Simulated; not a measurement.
# TiAlF2: a trial structure relaxed, part 4 of 4

Aim: relax a trial structure of TiAlF2 and see where it ends.

DFT PBE, scalar-relativistic, plane waves, PAW. The steps go on from the part before.

### 5 Variant: accuracy medium, ecutwfc left out

File input.yaml:

```yaml
crystal:
  lattice:
    - [3.9043099115, 0.0, 0.0]
    - [0.0, 3.9043099115, 0.0]
    - [0.0, 0.0, 5.3941781987]
  atoms:
    - { symbol: Ti, position: [0.0, 0.0, 0.0], spin: 1.07 }
    - { symbol: Al, position: [0.5, 0.5, 0.5] }
    - { symbol: F, position: [0.5, 0.0, 0.0] }
    - { symbol: F, position: [0.0, 0.5, 0.0] }
kpoints:
  mp_grid: { grid: [12, 12, 10] }
hamiltonian:
  xc: pbe
scf:
  occupations: { method: gaussian, width: 0.1 }
output:
  forces: true
  eigenvalues: true
  stress: true
magnetization:
  spin_polarized: true
relax:
  adjacent_minimum: "off"
  f_tol: 0.01
  max_steps: 80
  cell: { stress_tol: 0.05 }
accuracy: medium
```

On the command line:

```bash
$ dft run input.yaml --threads 1 --pin off --max-ram 2560MiB --backend cpu --events-out ev --progress --plain --runs-dir out
```

What it wrote:

```text
Warning: RAYON_NUM_THREADS=1 ignored (pool sized by the plan → 1); use --threads N
[... 10 set-up lines as earlier in the session ...]
Crystal: 4 atoms, lattice volume = 82.227 Å³
Basis set: ecut = 420 eV, 1619 PW (Γ), exchange–correlation on 54×54×80 points (8 copies of the dense FFT grid, shifted against one another)
Bands: 20, of which v1, the nominal top of the filled ones, is band 15 counted from 1 (14 counted from 0)
[... 2 set-up lines as earlier in the session ...]
Magnetic group: BNS 123.339 (UNI 999), of the structure as read, at distance tolerance 4.3e-5 Å
k-points: 168 of 1440
[... 8 set-up lines as earlier in the session ...]
Starting moments: Σ|m| = 1.07 μB on 1 of 4 sites
[... 2 set-up lines as earlier in the session ...]
SCF iter   1: F=—  HF=-4657.299755 eV  |F-HF|=—  |Δ(HF+E_count)|=         —  Δρ=8.74e-2 (↑8.74e-2 ↓7.39e-2)  dr2=2.11e1  dr2_m=1.07e-1  M=1.136 μB ∫|m|=1.301 μB  β_m=0.30  ethr=3.10e-3  ⟨swp⟩=5.4  Hψ=31491  notcnv=0
Mixer restart at iter 1: flushing history
preconditioner: auto → Kerker (q_TF=auto, 2.293 Å⁻¹)  [metal: Δε(μ)=0.003 eV  Ē_g=5.328 eV  σ=0.100 eV  W_gap=0.01  n_scr=18 (ndim 8)  ℏωp=16.9 eV  f_vac=0.000  D(μ)=2.15/eV (n_scr^D=14)]
spin=Collinear: Kerker preconditioning applied to the charge; magnetization (m = ρ↑ − ρ↓) channel mixes plain (no charge-response kernel on spin).
SCF iter   2: F=—  HF=-4655.071216 eV  |F-HF|=—  |Δ(HF+E_count)|=    2.23e0  Δρ=3.06e-2 (↑3.06e-2 ↓2.02e-2)  dr2=3.23e0  dr2_m=4.60e-2  M=1.206 μB ∫|m|=1.348 μB  β_m=0.37  ethr=3.10e-3  ⟨swp⟩=3.0  Hψ=17214  notcnv=0  defer=195
SCF iter   3: F=—  HF=-4654.635243 eV  |F-HF|=—  |Δ(HF+E_count)|=   4.36e-1  Δρ=1.25e-2 (↑1.25e-2 ↓9.70e-3)  dr2=7.98e-1  dr2_m=1.04e-2  M=1.220 μB ∫|m|=1.378 μB  β_m=0.64  ethr=3.10e-3  ⟨swp⟩=2.8  Hψ=14506  notcnv=0  defer=208
SCF iter   4: F=—  HF=-4654.446381 eV  |F-HF|=—  |Δ(HF+E_count)|=   1.89e-1  Δρ=5.12e-3 (↑5.10e-3 ↓5.12e-3)  dr2=2.84e-1  dr2_m=4.27e-4  M=1.248 μB ∫|m|=1.429 μB  β_m=0.82  ethr=2.75e-3  ⟨swp⟩=2.1  Hψ=11038  notcnv=0  defer=232
SCF iter   5: F=—  HF=-4654.380251 eV  |F-HF|=—  |Δ(HF+E_count)|=         —  Δρ=3.07e-3 (↑3.07e-3 ↓2.58e-3)  dr2=5.74e-2  dr2_m=2.16e-3  M=1.326 μB ∫|m|=1.514 μB  β_m=0.82  ethr=9.80e-4  ⟨swp⟩=2.3  Hψ=9823  notcnv=0  defer=236
Mixer restart at iter 5: flushing history
SCF iter   6: F=—  HF=-4654.381386 eV  |F-HF|=—  |Δ(HF+E_count)|=   1.13e-3  Δρ=3.64e-3 (↑3.64e-3 ↓2.00e-3)  dr2=2.34e-2  dr2_m=3.02e-3  M=1.402 μB ∫|m|=1.574 μB  β_m=0.91  ethr=1.98e-4  ⟨swp⟩=2.0  Hψ=10026  notcnv=0  defer=213
SCF iter   7: F=—  HF=-4654.380785 eV  |F-HF|=—  |Δ(HF+E_count)|=   6.01e-4  Δρ=1.46e-3 (↑1.46e-3 ↓1.25e-3)  dr2=1.11e-2  dr2_m=3.42e-5  M=1.402 μB ∫|m|=1.574 μB  β_m=0.94  ethr=8.09e-5  ⟨swp⟩=2.5  Hψ=12127  notcnv=0  defer=222
SCF iter   8: F=—  HF=-4654.378939 eV  |F-HF|=—  |Δ(HF+E_count)|=   1.85e-3  Δρ=1.35e-3 (↑1.35e-3 ↓3.63e-4)  dr2=2.68e-3  dr2_m=4.01e-4  M=1.422 μB ∫|m|=1.585 μB  β_m=0.97  ethr=3.81e-5  ⟨swp⟩=2.1  Hψ=9618  notcnv=0  defer=222
SCF iter   9: F=—  HF=-4654.379745 eV  |F-HF|=—  |Δ(HF+E_count)|=   8.07e-4  Δρ=6.69e-4 (↑6.69e-4 ↓5.83e-4)  dr2=1.29e-3  dr2_m=3.97e-5  M=1.421 μB ∫|m|=1.584 μB  β_m=0.96  ethr=9.23e-6  ⟨swp⟩=2.2  Hψ=10289  notcnv=0  defer=222
SCF iter  10: F=—  HF=-4654.379584 eV  |F-HF|=—  |Δ(HF+E_count)|=   1.62e-4  Δρ=4.32e-4 (↑4.32e-4 ↓8.83e-5)  dr2=2.47e-4  dr2_m=3.98e-5  M=1.427 μB ∫|m|=1.585 μB  β_m=0.92  ethr=4.45e-6  ⟨swp⟩=2.1  Hψ=10601  notcnv=0  defer=222
SCF iter  11: F=—  HF=-4654.379581 eV  |F-HF|=—  |Δ(HF+E_count)|=   3.19e-6  Δρ=3.79e-5 (↑3.79e-5 ↓3.51e-5)  dr2=2.85e-6  dr2_m=4.43e-7  M=1.431 μB ∫|m|=1.587 μB  β_m=0.96  ethr=8.52e-7  ⟨swp⟩=2.0  Hψ=10722  notcnv=0  defer=218
SCF iter  12: F=—  HF=-4654.379859 eV  |F-HF|=—  |Δ(HF+E_count)|=   2.78e-4  Δρ=3.49e-5 (↑3.49e-5 ↓1.61e-5)  dr2=1.72e-6  dr2_m=2.00e-7  M=1.430 μB ∫|m|=1.586 μB  β_m=0.98  ethr=9.81e-9  ⟨swp⟩=2.0  Hψ=11734  notcnv=0  defer=218
SCF iter  13: F=—  HF=-4654.379859 eV  |F-HF|=—  |Δ(HF+E_count)|=   6.11e-8  Δρ=1.38e-5 (↑1.38e-5 ↓2.31e-6)  dr2=2.45e-7  dr2_m=4.12e-8  M=1.430 μB ∫|m|=1.585 μB  β_m=0.99  ethr=5.92e-9  ⟨swp⟩=2.5  Hψ=9645  notcnv=0  defer=218
SCF iter  14: F=—  HF=-4654.379859 eV  |F-HF|=—  |Δ(HF+E_count)|=   2.61e-9  Δρ=3.14e-6 (↑3.14e-6 ↓6.08e-7)  dr2=1.09e-8  dr2_m=2.22e-9  M=1.430 μB ∫|m|=1.585 μB  β_m=1.00  ethr=8.44e-10  ⟨swp⟩=2.0  Hψ=8304  notcnv=0  defer=218
SCF iter  15: F=-4654.379859 eV  HF=-4654.379859 eV  |F-HF|=3.27e-11  |Δ(HF+E_count)|=   1.45e-9  Δρ=3.19e-7 (↑3.19e-7 ↓1.92e-7)  dr2=1.31e-10  dr2_m=1.46e-11  M=1.430 μB ∫|m|=1.585 μB  ethr=3.77e-11  ⟨swp⟩=4.8  Hψ=24048  notcnv=0
SCF 1 converged in 15 iterations: F = -4654.379859 eV  dr2 = 1.31e-10
relax step   1: F+E_penalty+E_count = -4654.37985863 eV  Δ(F+E_penalty+E_count) = +0.000e0 eV  max|allowed force component| = 1.516e-29 eV/Å  Δτ_max = 0.0000 Å  P = -0.366 GPa  Ω = 82.227 Å³  (15 SCF iters, dr2 threshold 1.00e-7 eV, accepted)
Crystal: 4 atoms, lattice volume = 81.996 Å³
Basis set: ecut = 420 eV, 1611 PW (Γ), exchange–correlation on 54×54×80 points (8 copies of the dense FFT grid, shifted against one another)
Initial density: handed on by an earlier stage of this run
Starting moments: Σ|m| = 1.07 μB on 1 of 4 sites; this step starts from the density that it was given
Initial wavefunctions: those handed on with the density
iter 1 solved again at ethr=3.85e-7 eV; its pass at ethr=3.10e-3 eV (dr2=1.12e-4 eV) is discarded
SCF iter   1: F=—  HF=-4654.380787 eV  |F-HF|=—  |Δ(HF+E_count)|=         —  Δρ=2.48e-4 (↑2.48e-4 ↓1.74e-4)  dr2=1.10e-4  dr2_m=2.61e-5  M=1.421 μB ∫|m|=1.577 μB  β_m=0.65  ethr=3.85e-7  ⟨swp⟩=2.6  Hψ=38749  notcnv=0
preconditioner: auto → Kerker (q_TF=auto, 2.053 Å⁻¹)  [metal: Δε(μ)=0.004 eV  Ē_g=7.443 eV  σ=0.100 eV  W_gap=0.02  n_scr=14 (ndim 8)  ℏωp=16.9 eV  f_vac=0.003  D(μ)=3.41/eV (n_scr^D=28)]
spin=Collinear: Kerker preconditioning applied to the charge; magnetization (m = ρ↑ − ρ↓) channel mixes plain (no charge-response kernel on spin).
SCF iter   2: F=—  HF=-4654.380749 eV  |F-HF|=—  |Δ(HF+E_count)|=   3.81e-5  Δρ=7.72e-5 (↑6.49e-5 ↓7.72e-5)  dr2=2.85e-5  dr2_m=8.79e-7  M=1.422 μB ∫|m|=1.578 μB  β_m=0.58  ethr=3.79e-7  ⟨swp⟩=1.5  Hψ=6883  notcnv=0
SCF iter   3: F=—  HF=-4654.380750 eV  |F-HF|=—  |Δ(HF+E_count)|=   1.29e-6  Δρ=4.43e-5 (↑4.43e-5 ↓2.94e-5)  dr2=1.03e-5  dr2_m=2.23e-7  M=1.423 μB ∫|m|=1.578 μB  β_m=0.74  ethr=9.83e-8  ⟨swp⟩=2.3  Hψ=10971  notcnv=0
SCF iter   4: F=—  HF=-4654.380758 eV  |F-HF|=—  |Δ(HF+E_count)|=   8.12e-6  Δρ=5.56e-5 (↑5.56e-5 ↓3.39e-5)  dr2=5.37e-6  dr2_m=4.84e-7  M=1.424 μB ∫|m|=1.579 μB  β_m=0.85  ethr=3.54e-8  ⟨swp⟩=2.2  Hψ=10434  notcnv=0
SCF iter   5: F=—  HF=-4654.380759 eV  |F-HF|=—  |Δ(HF+E_count)|=   9.05e-7  Δρ=1.45e-5 (↑1.45e-5 ↓1.05e-5)  dr2=1.12e-6  dr2_m=9.42e-9  M=1.425 μB ∫|m|=1.579 μB  β_m=0.93  ethr=1.85e-8  ⟨swp⟩=2.4  Hψ=10874  notcnv=0
SCF iter   6: F=—  HF=-4654.380759 eV  |F-HF|=—  |Δ(HF+E_count)|=   5.12e-7  Δρ=1.96e-5 (↑1.96e-5 ↓4.81e-6)  dr2=3.48e-7  dr2_m=6.88e-8  M=1.425 μB ∫|m|=1.579 μB  β_m=0.87  ethr=3.88e-9  ⟨swp⟩=2.0  Hψ=11428  notcnv=0
SCF iter   7: F=—  HF=-4654.380759 eV  |F-HF|=—  |Δ(HF+E_count)|=   3.76e-7  Δρ=1.01e-5 (↑1.01e-5 ↓2.11e-6)  dr2=1.42e-7  dr2_m=2.23e-8  M=1.425 μB ∫|m|=1.579 μB  β_m=0.93  ethr=1.20e-9  ⟨swp⟩=2.0  Hψ=11475  notcnv=0
SCF iter   8: F=-4654.380759 eV  HF=-4654.380759 eV  |F-HF|=9.27e-8  |Δ(HF+E_count)|=   1.12e-7  Δρ=7.31e-6 (↑7.31e-6 ↓1.32e-6)  dr2=1.07e-7  dr2_m=9.83e-9  M=1.425 μB ∫|m|=1.579 μB  ethr=4.89e-10  ⟨swp⟩=2.0  Hψ=21850  notcnv=0
SCF 2 converged in 8 iterations: F = -4654.380759 eV  dr2 = 1.07e-7
relax step   2: F+E_penalty+E_count = -4654.38075893 eV  Δ(F+E_penalty+E_count) = -9.003e-4 eV  max|allowed force component| = 7.063e-30 eV/Å  Δτ_max = 0.0000 Å  P = -0.174 GPa  Ω = 81.996 Å³  energy of the carried Pulay correction = +4.029e-4 eV  (8 SCF iters, dr2 threshold 4.00e-7 eV, accepted)
Crystal: 4 atoms, lattice volume = 81.826 Å³
iter 1 solved again at ethr=3.54e-7 eV; its pass at ethr=3.10e-3 eV (dr2=1.03e-4 eV) is discarded
SCF iter   1: F=—  HF=-4654.381240 eV  |F-HF|=—  |Δ(HF+E_count)|=         —  Δρ=2.40e-4 (↑2.40e-4 ↓1.50e-4)  dr2=9.52e-5  dr2_m=2.25e-5  M=1.417 μB ∫|m|=1.572 μB  β_m=0.65  ethr=3.54e-7  ⟨swp⟩=2.0  Hψ=38073  notcnv=0
preconditioner: auto → Kerker (q_TF=auto, 2.054 Å⁻¹)  [metal: Δε(μ)=0.001 eV  Ē_g=7.461 eV  σ=0.100 eV  W_gap=0.01  n_scr=14 (ndim 8)  ℏωp=16.9 eV  f_vac=0.003  D(μ)=3.38/eV (n_scr^D=28)]
spin=Collinear: Kerker preconditioning applied to the charge; magnetization (m = ρ↑ − ρ↓) channel mixes plain (no charge-response kernel on spin).
SCF iter   2: F=—  HF=-4654.381205 eV  |F-HF|=—  |Δ(HF+E_count)|=   3.50e-5  Δρ=7.07e-5 (↑5.91e-5 ↓7.07e-5)  dr2=2.65e-5  dr2_m=1.23e-6  M=1.417 μB ∫|m|=1.573 μB  β_m=0.61  ethr=3.28e-7  ⟨swp⟩=1.7  Hψ=7043  notcnv=0
SCF iter   3: F=—  HF=-4654.381207 eV  |F-HF|=—  |Δ(HF+E_count)|=   1.71e-6  Δρ=4.69e-5 (↑4.69e-5 ↓2.23e-5)  dr2=6.60e-6  dr2_m=4.15e-7  M=1.418 μB ∫|m|=1.573 μB  β_m=0.80  ethr=9.15e-8  ⟨swp⟩=2.0  Hψ=8522  notcnv=0
SCF iter   4: F=—  HF=-4654.381215 eV  |F-HF|=—  |Δ(HF+E_count)|=   8.66e-6  Δρ=4.98e-5 (↑4.98e-5 ↓2.61e-5)  dr2=4.70e-6  dr2_m=3.28e-7  M=1.420 μB ∫|m|=1.574 μB  β_m=0.90  ethr=2.28e-8  ⟨swp⟩=2.1  Hψ=9977  notcnv=0
SCF iter   5: F=—  HF=-4654.381217 eV  |F-HF|=—  |Δ(HF+E_count)|=   1.14e-6  Δρ=1.93e-5 (↑1.93e-5 ↓1.90e-5)  dr2=9.83e-7  dr2_m=2.56e-8  M=1.420 μB ∫|m|=1.575 μB  β_m=0.92  ethr=1.62e-8  ⟨swp⟩=2.0  Hψ=11332  notcnv=0
SCF iter   6: F=—  HF=-4654.381216 eV  |F-HF|=—  |Δ(HF+E_count)|=   4.25e-7  Δρ=1.69e-5 (↑1.69e-5 ↓9.66e-6)  dr2=3.65e-7  dr2_m=2.33e-8  M=1.420 μB ∫|m|=1.575 μB  β_m=0.81  ethr=3.39e-9  ⟨swp⟩=2.1  Hψ=11205  notcnv=0
SCF iter   7: F=—  HF=-4654.381216 eV  |F-HF|=—  |Δ(HF+E_count)|=   2.24e-7  Δρ=5.77e-6 (↑5.77e-6 ↓1.94e-6)  dr2=6.66e-8  dr2_m=4.61e-9  M=1.420 μB ∫|m|=1.575 μB  β_m=0.90  ethr=1.26e-9  ⟨swp⟩=2.0  Hψ=11504  notcnv=0
SCF iter   8: F=—  HF=-4654.381217 eV  |F-HF|=—  |Δ(HF+E_count)|=   9.40e-8  Δρ=9.42e-6 (↑9.42e-6 ↓1.68e-6)  dr2=1.71e-7  dr2_m=1.77e-8  M=1.420 μB ∫|m|=1.574 μB  β_m=0.95  ethr=2.30e-10  ⟨swp⟩=2.1  Hψ=11408  notcnv=0
SCF iter   9: F=-4654.381216 eV  HF=-4654.381216 eV  |F-HF|=8.42e-10  |Δ(HF+E_count)|=   1.34e-8  Δρ=9.21e-7 (↑9.21e-7 ↓2.75e-7)  dr2=1.22e-9  dr2_m=2.36e-10  M=1.420 μB ∫|m|=1.574 μB  ethr=2.30e-10  ⟨swp⟩=2.0  Hψ=18737  notcnv=0
SCF 3 converged in 9 iterations: F = -4654.381216 eV  dr2 = 1.22e-9
relax step   3: F+E_penalty+E_count = -4654.38121649 eV  Δ(F+E_penalty+E_count) = -4.576e-4 eV  max|allowed force component| = 2.100e-29 eV/Å  Δτ_max = 0.0000 Å  P = +0.010 GPa  Ω = 81.826 Å³  energy of the carried Pulay correction = +6.929e-4 eV  (9 SCF iters, dr2 threshold 1.69e-7 eV, accepted)
Initial wavefunctions: pseudopotential atomic-orbital guess (no wavefunctions were taken with the density)
iter 1 solved again at ethr=1.89e-7 eV; its pass at ethr=3.10e-3 eV (dr2=5.47e-5 eV) is discarded
SCF iter   1: F=—  HF=-4654.380536 eV  |F-HF|=—  |Δ(HF+E_count)|=         —  Δρ=1.77e-5 (↑1.77e-5 ↓1.77e-5)  dr2=1.47e-7  dr2_m=5.14e-10  M=1.420 μB ∫|m|=1.574 μB  β_m=0.65  ethr=1.89e-7  ⟨swp⟩=2.9  Hψ=46510  notcnv=0
preconditioner: auto → Kerker (q_TF=auto, 2.054 Å⁻¹)  [metal: Δε(μ)=0.004 eV  Ē_g=7.462 eV  σ=0.100 eV  W_gap=0.02  n_scr=14 (ndim 8)  ℏωp=16.9 eV  f_vac=0.003  D(μ)=3.39/eV (n_scr^D=28)]
spin=Collinear: Kerker preconditioning applied to the charge; magnetization (m = ρ↑ − ρ↓) channel mixes plain (no charge-response kernel on spin).
SCF iter   2: F=—  HF=-4654.380535 eV  |F-HF|=—  |Δ(HF+E_count)|=   5.81e-7  Δρ=6.74e-6 (↑6.74e-6 ↓6.54e-6)  dr2=6.59e-8  dr2_m=3.18e-10  M=1.420 μB ∫|m|=1.574 μB  β_m=0.48  ethr=5.06e-10  ⟨swp⟩=2.0  Hψ=10190  notcnv=0
SCF iter   3: F=—  HF=-4654.380535 eV  |F-HF|=—  |Δ(HF+E_count)|=   4.49e-9  Δρ=3.63e-6 (↑3.63e-6 ↓3.61e-6)  dr2=6.38e-9  dr2_m=9.64e-11  M=1.420 μB ∫|m|=1.574 μB  β_m=0.61  ethr=2.27e-10  ⟨swp⟩=2.0  Hψ=8791  notcnv=0
SCF iter   4: F=—  HF=-4654.380535 eV  |F-HF|=—  |Δ(HF+E_count)|=   7.98e-9  Δρ=1.27e-6 (↑1.27e-6 ↓1.23e-6)  dr2=7.58e-10  dr2_m=4.31e-11  M=1.420 μB ∫|m|=1.574 μB  β_m=0.80  ethr=2.20e-11  ⟨swp⟩=2.4  Hψ=9631  notcnv=0
SCF iter   5: F=—  HF=-4654.380535 eV  |F-HF|=—  |Δ(HF+E_count)|=   1.07e-9  Δρ=2.60e-7 (↑2.60e-7 ↓2.46e-7)  dr2=3.44e-11  dr2_m=5.01e-12  M=1.420 μB ∫|m|=1.574 μB  β_m=0.90  ethr=2.61e-12  ⟨swp⟩=2.0  Hψ=9627  notcnv=0
SCF iter   6: F=—  HF=-4654.380535 eV  |F-HF|=—  |Δ(HF+E_count)|=  3.82e-11  Δρ=8.73e-8 (↑8.73e-8 ↓3.40e-8)  dr2=1.19e-11  dr2_m=1.09e-12  M=1.420 μB ∫|m|=1.574 μB  β_m=0.91  ethr=1.00e-12  ⟨swp⟩=1.5  Hψ=6897  notcnv=0
SCF iter   7: F=—  HF=-4654.380535 eV  |F-HF|=—  |Δ(HF+E_count)|=  1.27e-11  Δρ=5.90e-8 (↑5.90e-8 ↓1.93e-8)  dr2=8.91e-12  dr2_m=5.61e-13  M=1.420 μB ∫|m|=1.574 μB  β_m=0.96  ethr=1.00e-12  ⟨swp⟩=1.0  Hψ=6721  notcnv=0
SCF iter   8: F=—  HF=-4654.380535 eV  |F-HF|=—  |Δ(HF+E_count)|=  1.09e-11  Δρ=1.39e-7 (↑1.39e-7 ↓3.33e-8)  dr2=4.77e-11  dr2_m=2.95e-12  M=1.420 μB ∫|m|=1.574 μB  β_m=0.98  ethr=1.00e-12  ⟨swp⟩=1.0  Hψ=6721  notcnv=0
SCF iter   9: F=-4654.380535 eV  HF=-4654.380535 eV  |F-HF|=1.82e-12  |Δ(HF+E_count)|=  5.46e-12  Δρ=4.76e-9 (↑4.76e-9 ↓2.42e-9)  dr2=4.80e-14  dr2_m=4.04e-15  M=1.420 μB ∫|m|=1.574 μB  ethr=1.00e-12  ⟨swp⟩=2.0  Hψ=19627  notcnv=0
SCF 4 converged in 9 iterations: F = -4654.380535 eV  dr2 = 4.80e-14
relax step   4: F+E_penalty+E_count = -4654.38053529 eV  Δ(F+E_penalty+E_count) = +6.812e-4 eV  max|allowed force component| = 2.086e-29 eV/Å  Δτ_max = 0.0000 Å  P = -0.008 GPa  Ω = 81.826 Å³  stress off target by 2.17e-2 GPa  SCF on the basis re-selected at this cell (its energy is not comparable with the rows above)  (9 SCF iters)
basis re-selected at this cell: Δ(F+E_penalty+E_count) = +6.812e-4 eV, ΔP = -0.018 GPa vs the last step (what re-selecting the basis moved, of the pressure what is left beyond the Pulay correction that the steps carried, after the strain that the cell walked since its last selection, with what the two solves' SCF thresholds leave and, on support functions, any second-order correction that the steps lacked; it is no measure of the basis error at this ecutwfc). This SCF's stress stands 2.17e-2 GPa from its target on what of the cell is left free (relax.cell.stress_tol is 5.00e-2 GPa) and its largest allowed force component is 2.09e-29 eV/Å (relax.f_tol is 1.00e-2 eV/Å): within both
SCF converged after 9 iterations
Magnetization: 1.4199 μB (15.2099 up, 13.7901 down)
Absolute magnetization: 1.5746 μB (∫|ρ↑−ρ↓|, with the PAW one-centre terms)
Spin contamination: 0.0613 ħ² per cell (⟨S²⟩ above its minimum at these occupations)
Per-site moments (μB) at R_I (Å): [(0.907387862011985, 0.8032864945479244), (-0.02333816054450779, 1.3722630951780246), (-0.009320397415744927, 0.8032864945479244), (-0.009320397415745198, 0.8032864945479244)]
Free energy (F): -4654.380535 eV
Harris-Foulkes:  -4654.380535 eV  (|F-HF|=1.82e-12)
Internal energy: -4654.363594 eV  (E = F + TS)
E sigma→0 (E₀):  -4654.372065 eV
Entropy (-TS):   -0.016941 eV (-4.235 meV/atom)
Fermi energy:    5.119950 eV
--- Per-component energies (eV) ---
  E_band       = -379.712273
  E_kinetic    = 700.015219
  E_local      = -3641.428136  (includes V_loc(G=0)·N_el)
  E_nonlocal   = 168.683470
  E_hartree    = 1524.249776
  E_xc         = -291.429484
  E_vxc        = -348.187479  (∫ρ·V_xc dr)
  E_paw        = -1916.525368  (= ΣΔE_a)
  E_vpaw       = -307.299252  (= ΣTr[D̂ρ^β])
  E_aug_tail   = 0.004360  (compensation charges beyond the density's cutoff)
  E_ewald      = -1197.933431
  E_smearing   = -0.016941  (= −TS)
  E_closure    = 0.000000  (closes the sum)
  Σ components = -4654.380535   (vs F -4654.380535, Δ=0.00e0)
--- Forces (eV/Å), atoms counted from 1 ---
  atom   1  Ti    -0.00000000     0.00000000    -0.00000000
  atom   2  Al    -0.00000000     0.00000000     0.00000000
  atom   3  F     -0.00000000     0.00000000     0.00000000
  atom   4  F      0.00000000     0.00000000    -0.00000000
  max |Σ_I F_I| component: 2.39e-29 eV/Å
--- Stress (GPa, compression-positive) ---
       -0.021708       0.000000      -0.000000
        0.000000      -0.021708      -0.000000
       -0.000000      -0.000000       0.019567
  P = ⅓ Tr σ = -0.0079 GPa (-0.079 kbar)
--- Band table (eV; the first three rows and the last of 336) ---
  k-point 0 ↑: bands = ["-53.4883", "-29.9254", "-29.9254", "-29.5858", "-21.1644", "-20.8784", "-2.7921", "-2.7921", "-2.5408", "-1.7097", "-1.5621", "-1.5621", "-0.4135", "4.6748", "4.6748", "4.7324", "5.3902", "6.1767", "6.5661", "8.5952"]
  k-point 1 ↑: bands = ["-53.4883", "-29.9254", "-29.9254", "-29.5858", "-21.1644", "-20.8783", "-2.7918", "-2.7918", "-2.5806", "-1.7116", "-1.5619", "-1.5619", "-0.3194", "4.6649", "4.6649", "4.7327", "5.2306", "6.1466", "6.5665", "8.6201"]
  k-point 2 ↑: bands = ["-53.4883", "-29.9254", "-29.9254", "-29.5858", "-21.1642", "-20.8783", "-2.7909", "-2.7909", "-2.6747", "-1.7150", "-1.5615", "-1.5615", "-0.0714", "4.6393", "4.6393", "4.7334", "4.8050", "6.1317", "6.5675", "8.6857"]
  k-point 167 ↓: bands = ["-52.2686", "-29.1066", "-29.1066", "-28.0344", "-20.3678", "-20.3678", "-4.2733", "-4.0652", "-3.5988", "-2.3836", "-2.3836", "-0.9992", "2.2539", "5.3468", "5.3468", "6.3696", "7.1563", "7.3696", "7.5099", "7.5099"]
--- Relaxed structure (3 steps of the walk, 3 accepted, 1 SCFs on fresh bases) ---
  F+E_penalty+E_count = -4654.38053529 eV   max|allowed force component| = 2.086e-29 eV/Å   (the final SCF, on the basis selected at the relaxed cell)
  cell:  # Å, volume = 81.8259 Å³
    - [3.894722397808119, -4.3230158274650945e-35, 0.0]
    - [-4.3230158274650945e-35, 3.894722397808119, 0.0]
    - [0.0, 0.0, 5.3943328370000225]
  atoms:
    - { symbol: Ti, position: [-3.2516217402432766e-37, -6.021521741191253e-39, 0.0] }
    - { symbol: Al, position: [0.49999999999999994, 0.49999999999999994, 0.5] }
    - { symbol: F, position: [0.49999999999999994, 1.806456522357502e-38, 0.0] }
    - { symbol: F, position: [3.0107608705956475e-37, 0.49999999999999994, 0.0] }
```

Run time: 86 s. Hardware: 1 thread of INTEL XEON PLATINUM 8581C at 2.30GHz (Emerald Rapids), shared host; peak memory 0.75 GiB.

| run | ending | energy change | pressure (GPa) | gap (eV) | abs. moment (μB) | force (eV/Å) | cycles | time |
| --- | --- | --- | --- | --- | --- | --- | --- | --- |
| step 4 | converged | 0 | 0.0 | 0.00 | 1.57 | 0.00 | - | 89 s |
| variant | converged | 0.0 meV/atom | 0.0 | 0.00 | 1.57 | 0.00 | - | 86 s |

The changed keys (accuracy and ecutwfc) make no visible difference here (energy 0.0 meV/atom).

### 6 Outcome

This closing draws on all 4 parts. Changes of volume or cell count from the first structure of part 1.

| quantity | value |
| --- | --- |
| symmetry at the end (tolerance 0.05 Å) | space group P4/mmm (No. 123) |
| conventional cell | a = 3.895 Å, b = 3.895 Å, c = 5.394 Å, α = 90.00°, β = 90.00°, γ = 90.00° |
| volume | 20.46 Å³/atom |
| energy over the elements (uncorrected; H, N, O, F and Cl as molecules) | -1.50 eV/atom |
| gap on the mesh | none (metal) |
| total moment | 1.42 μB/cell |

**Reading.** The space group P4/mmm (No. 123) is kept, and the volume per atom grows by 73.1 % from the first guess. A negative formation energy is needed for stability but isn't enough; other structures and compounds were not set against it here. No finished test with a distortion of lower symmetry is shown, so the end may be a saddle point. Other magnetic orders were not searched.
